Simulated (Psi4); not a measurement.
# GaNH4 (GaH2(NH2)) at HF/STO-3G

What is the vertical singlet–triplet gap of GaNH4 (GaH2(NH2)) at HF/STO-3G? Input form: a Python script.

The calculation is run with Psi4 1.11.

1 further run of the same task is left out (set aside as unsound or not needed).

**1. The molecule**

GaNH4 has 6 atoms, charge 0, and is taken as a singlet. As SMILES, `[H][Ga]([H])[NH2]`. Geometry: a GFN2-xTB relaxation, a rough one for these elements and not checked as a minimum.

Bond lengths: Ga1–N4 1.802 Å, Ga1–H2 1.547 Å, Ga1–H3 1.547 Å, N4–H5 1.013 Å, N4–H6 1.014 Å. Angles: Ga1–N4–H5 125.6°, Ga1–N4–H6 126.0°, H2–Ga1–N4 119.2°, H3–Ga1–N4 119.0°, H5–N4–H6 108.4°, H2–Ga1–H3 121.8°.

**2. The energy at HF/STO-3G**

Contents of gah4n.xyz:

```xyz
6
GaH4N
Ga     0.424050     0.733460     0.007650
H      1.890040     0.754090     0.501460
H     -0.291350     2.018260    -0.474150
N     -0.478200    -0.825800    -0.001250
H     -1.435720    -0.951110    -0.308080
H     -0.108820    -1.728900     0.274370
```

Contents of gah4n.py:

```python
import psi4

psi4.set_memory(1600000000)
psi4.set_num_threads(1)
psi4.core.set_output_file('output.dat', False)

with open('gah4n.xyz') as f:
    atoms = ''.join(f.readlines()[2:])
geom = psi4.geometry('0 1\n' + atoms + 'symmetry c1')

psi4.set_options(dict(reference='rhf', puream=True, e_convergence=1e-09, d_convergence=1e-08, scf_type='pk'))

e, wfn = psi4.energy('hf/STO-3G', return_wfn=True)
psi4.oeprop(wfn, 'QUADRUPOLE', 'MULLIKEN_CHARGES', 'DIPOLE')
print('E =', round(e, 9))
for k, v in sorted(psi4.core.scalar_variables().items()):
    print(f'{k:45s} {v:18.10f}')
```

The run is started by

```bash
$ python gah4n.py
```

output.dat:

```text
=> Loading Basis Set <=

    Name: STO-3G
    Role: ORBITAL
    Keyword: BASIS

         ---------------------------------------------------------
                                   SCF
                              RHF Reference
                        1 Threads,   1525 MiB Core
         ---------------------------------------------------------

  ==> Geometry <==

    Molecular point group: c1
    Full point group: C1

    Geometry (in Angstrom), charge = 0, multiplicity = 1:

       Center              X                  Y                   Z               Mass
    ------------   -----------------  -----------------  -----------------  -----------------
         GA           0.164319011264     0.284017742345     0.001861970818    68.925573500000
         H            1.630309011264     0.304647742345     0.495671970818     1.007825032230
         H           -0.551080988736     1.568817742345    -0.479938029182     1.007825032230
         N           -0.737930988736    -1.275242257655    -0.007038029182    14.003074004430
         H           -1.695450988736    -1.400552257655    -0.313868029182     1.007825032230
         H           -0.368550988736    -2.178342257655     0.268581970818     1.007825032230

  Running in c1 symmetry.

  Rotational constants: A =      3.34074  B =      0.34560  C =      0.31321 [cm^-1]
  Rotational constants: A = 100152.93031  B =  10360.90765  C =   9389.66401 [MHz]
  Nuclear repulsion =  108.906552615978484

  Charge       = 0
  Multiplicity = 1
  Electrons    = 42
  Nalpha       = 21
  Nbeta        = 21

  ==> Algorithm <==

  SCF Algorithm Type is PK.
  DIIS enabled.
  MOM disabled.
  Fractional occupation disabled.
  Guess Type is SAD.
  Energy threshold   = 1.00e-09
  Density threshold  = 1.00e-08
  Integral threshold = 1.00e-12

  ==> Primary Basis <==

  Basis Set: STO-3G
    Blend: STO-3G
    Number of shells: 15
    Number of basis functions: 27
    Number of Cartesian functions: 28
    Spherical Harmonics?: true
    Max angular momentum: 2

  ==> Integral Setup <==

  Using in-core PK algorithm.
   Calculation information:
      Number of atoms:                   6
      Number of AO shells:              15
      Number of primitives:             45
      Number of atomic orbitals:        28
      Number of basis functions:        27

      Integral cutoff                 1.00e-12
      Number of threads:                 1

  Performing in-core PK
  Using 143262 doubles for integral storage.
  We computed 6902 shell quartets total.
  Whereas there are 7260 unique shell quartets.

  ==> DiskJK: Disk-Based J/K Matrices <==

    J tasked:                  Yes
    K tasked:                  Yes
    wK tasked:                  No
    Memory [MiB]:             1144
    Schwarz Cutoff:          1E-12

  Minimum eigenvalue in the overlap matrix is 2.8458101410E-01.
  Reciprocal condition number of the overlap matrix is 1.3098422430E-01.
    Using symmetric orthogonalization.

  ==> Pre-Iterations <==

  SCF Guess: Superposition of Atomic Densities via on-the-fly atomic UHF (no occupation information).

   -------------------------
    Irrep   Nso     Nmo
   -------------------------
     A         27      27
   -------------------------
    Total      27      27
   -------------------------

  ==> Iterations <==

                        Total Energy        Delta E     RMS |[F,P]|

   @RHF iter SAD: -1953.26327995957672   -1.95326e+03   0.00000e+00
   @RHF iter   1: -1956.13755126067554   -2.87427e+00   3.30360e-02 DIIS/ADIIS
   @RHF iter   2: -1946.84415593681706    9.29340e+00   1.63209e-01 ADIIS
   @RHF iter   3: -1956.84810277869497   -1.00039e+01   1.47594e-02 DIIS/ADIIS
   @RHF iter   4: -1956.94876968713220   -1.00667e-01   1.77823e-03 DIIS/ADIIS
   @RHF iter   5: -1956.95350717043243   -4.73748e-03   8.24452e-04 DIIS/ADIIS
   @RHF iter   6: -1956.95444005630156   -9.32886e-04   3.18729e-04 DIIS/ADIIS
   @RHF iter   7: -1956.95461861835270   -1.78562e-04   1.15469e-04 DIIS/ADIIS
   @RHF iter   8: -1956.95465482033387   -3.62020e-05   7.09985e-05 DIIS
   @RHF iter   9: -1956.95468672931929   -3.19090e-05   2.84327e-05 DIIS
   @RHF iter  10: -1956.95469079455643   -4.06524e-06   7.13036e-06 DIIS
   @RHF iter  11: -1956.95469092556323   -1.31007e-07   1.62115e-06 DIIS
   @RHF iter  12: -1956.95469092980875   -4.24552e-09   3.64126e-07 DIIS
   @RHF iter  13: -1956.95469093012935   -3.20597e-10   1.57241e-07 DIIS
   @RHF iter  14: -1956.95469093021597   -8.66294e-11   1.20142e-07 DIIS
   @RHF iter  15: -1956.95469093034080   -1.24828e-10   5.51558e-08 DIIS
   @RHF iter  16: -1956.95469093036786   -2.70575e-11   1.83796e-08 DIIS
   @RHF iter  17: -1956.95469093036832   -4.54747e-13   4.77395e-09 DIIS
  Energy and wave function converged.

  ==> Post-Iterations <==

    Orbital Energies [Eh]
    ---------------------

    Doubly Occupied:

       1A   -374.596929     2A    -46.667633     3A    -41.888952
       4A    -41.885161     5A    -41.883341     6A    -15.255456
       7A     -5.753864     8A     -3.901737     9A     -3.896271
      10A     -3.895481    11A     -1.034074    12A     -0.568256
      13A     -0.553178    14A     -0.441483    15A     -0.391963
      16A     -0.328758    17A     -0.310272    18A     -0.289130
      19A     -0.284550    20A     -0.275423    21A     -0.264756

    Virtual:

      22A      0.221384    23A      0.421040    24A      0.543971
      25A      0.596977    26A      0.745894    27A      0.791733

    Final Occupation by Irrep:
              A
    DOCC [    21 ]
    NA   [    21 ]
    NB   [    21 ]

  @RHF Final Energy: -1956.95469093036832

   => Energetics <=

    Nuclear Repulsion Energy =            108.9065526159784838
    One-Electron Energy =               -2962.9891491923276590
    Two-Electron Energy =                 897.1279056459811727
    Total Energy =                      -1956.9546909303680877

Computation Completed

Properties will be evaluated at   0.000000,   0.000000,   0.000000 [a0]

Properties computed using the SCF density matrix

 Multipole Moments:

 ------------------------------------------------------------------------------------
     Multipole            Electronic (a.u.)      Nuclear  (a.u.)        Total (a.u.)
 ------------------------------------------------------------------------------------

 L = 1.  Multiply by 2.5417464519 to convert [e a0] to [Debye]
 Dipole X            :          1.7934033           -1.9963096           -0.2029063
 Dipole Y            :          3.0943393           -3.4536159           -0.3592765
 Dipole Z            :          0.0242038           -0.0398680           -0.0156642
 Magnitude           :                                                    0.4129116

 ------------------------------------------------------------------------------------

	total time  =          1 seconds =       0.02 minutes

Properties will be evaluated at   0.000000,   0.000000,   0.000000 [a0]
OEProp: No title given, name of density matrix used for the following properties is 'SCF density'

 Multipole Moments:

 ------------------------------------------------------------------------------------
     Multipole            Electronic (a.u.)      Nuclear  (a.u.)        Total (a.u.)
 ------------------------------------------------------------------------------------

 L = 1.  Multiply by 2.5417464519 to convert [e a0] to [Debye]
 Dipole X            :          1.7934033           -1.9963096           -0.2029063
 Dipole Y            :          3.0943393           -3.4536159           -0.3592765
 Dipole Z            :          0.0242038           -0.0398680           -0.0156642
 Magnitude           :                                                    0.4129116

 L = 2.  Multiply by 1.3450342976 to convert [e a0^2] to [Debye ang]
 Quadrupole XX       :        -54.8878882           37.9275635          -16.9603247
 Quadrupole XY       :        -38.2814648           38.7230652            0.4416004
 Quadrupole XZ       :         -6.0808313            5.5408094           -0.5400219
 Quadrupole YY       :        -99.0715557           82.6525422          -16.4190135
 Quadrupole YZ       :          2.7503110           -2.3861308            0.3641802
 Quadrupole ZZ       :        -18.1164273            2.3109605          -15.8054669
 Traceless XX        :          2.4707356           -3.0361252           -0.5653897
 Traceless YY        :        -41.7129320           41.6888535           -0.0240785
 Traceless ZZ        :         39.2421964          -38.6527283            0.5894682

 ------------------------------------------------------------------------------------
  Mulliken Charges: (a.u.)
   Center  Symbol    Alpha    Beta     Spin     Total
       1    GA    15.26359 15.26359  0.00000  0.47282
       2     H     0.55731  0.55731  0.00000 -0.11462
       3     H     0.55732  0.55732  0.00000 -0.11463
       4     N     3.77619  3.77619  0.00000 -0.55237
       5     H     0.42281  0.42281  0.00000  0.15437
       6     H     0.42278  0.42278  0.00000  0.15444

   Total alpha = 21.00000, Total beta = 21.00000, Total charge = -0.00000
```

Standard output:

```text
E = -1956.95469093
CURRENT ENERGY                                  -1956.9546909304
CURRENT REFERENCE ENERGY                        -1956.9546909304
DD SOLVATION ENERGY                                 0.0000000000
HF KINETIC ENERGY                                1953.0061129111
HF POTENTIAL ENERGY                             -3909.9608038415
HF TOTAL ENERGY                                 -1956.9546909304
HF VIRIAL RATIO                                     2.0020217950
NUCLEAR REPULSION ENERGY                          108.9065526160
ONE-ELECTRON ENERGY                             -2962.9891491923
PCM POLARIZATION ENERGY                             0.0000000000
PE ENERGY                                           0.0000000000
SCF ITERATION ENERGY                            -1956.9546909304
SCF ITERATIONS                                     17.0000000000
SCF TOTAL ENERGY                                -1956.9546909304
TWO-ELECTRON ENERGY                               897.1279056460
```

Run time: 1.7 s. Hardware: 1 thread of Intel Xeon Platinum 8488C (Sapphire Rapids), shared host; peak memory 0.19 GiB.

(Part 1 of 2 ends here.)
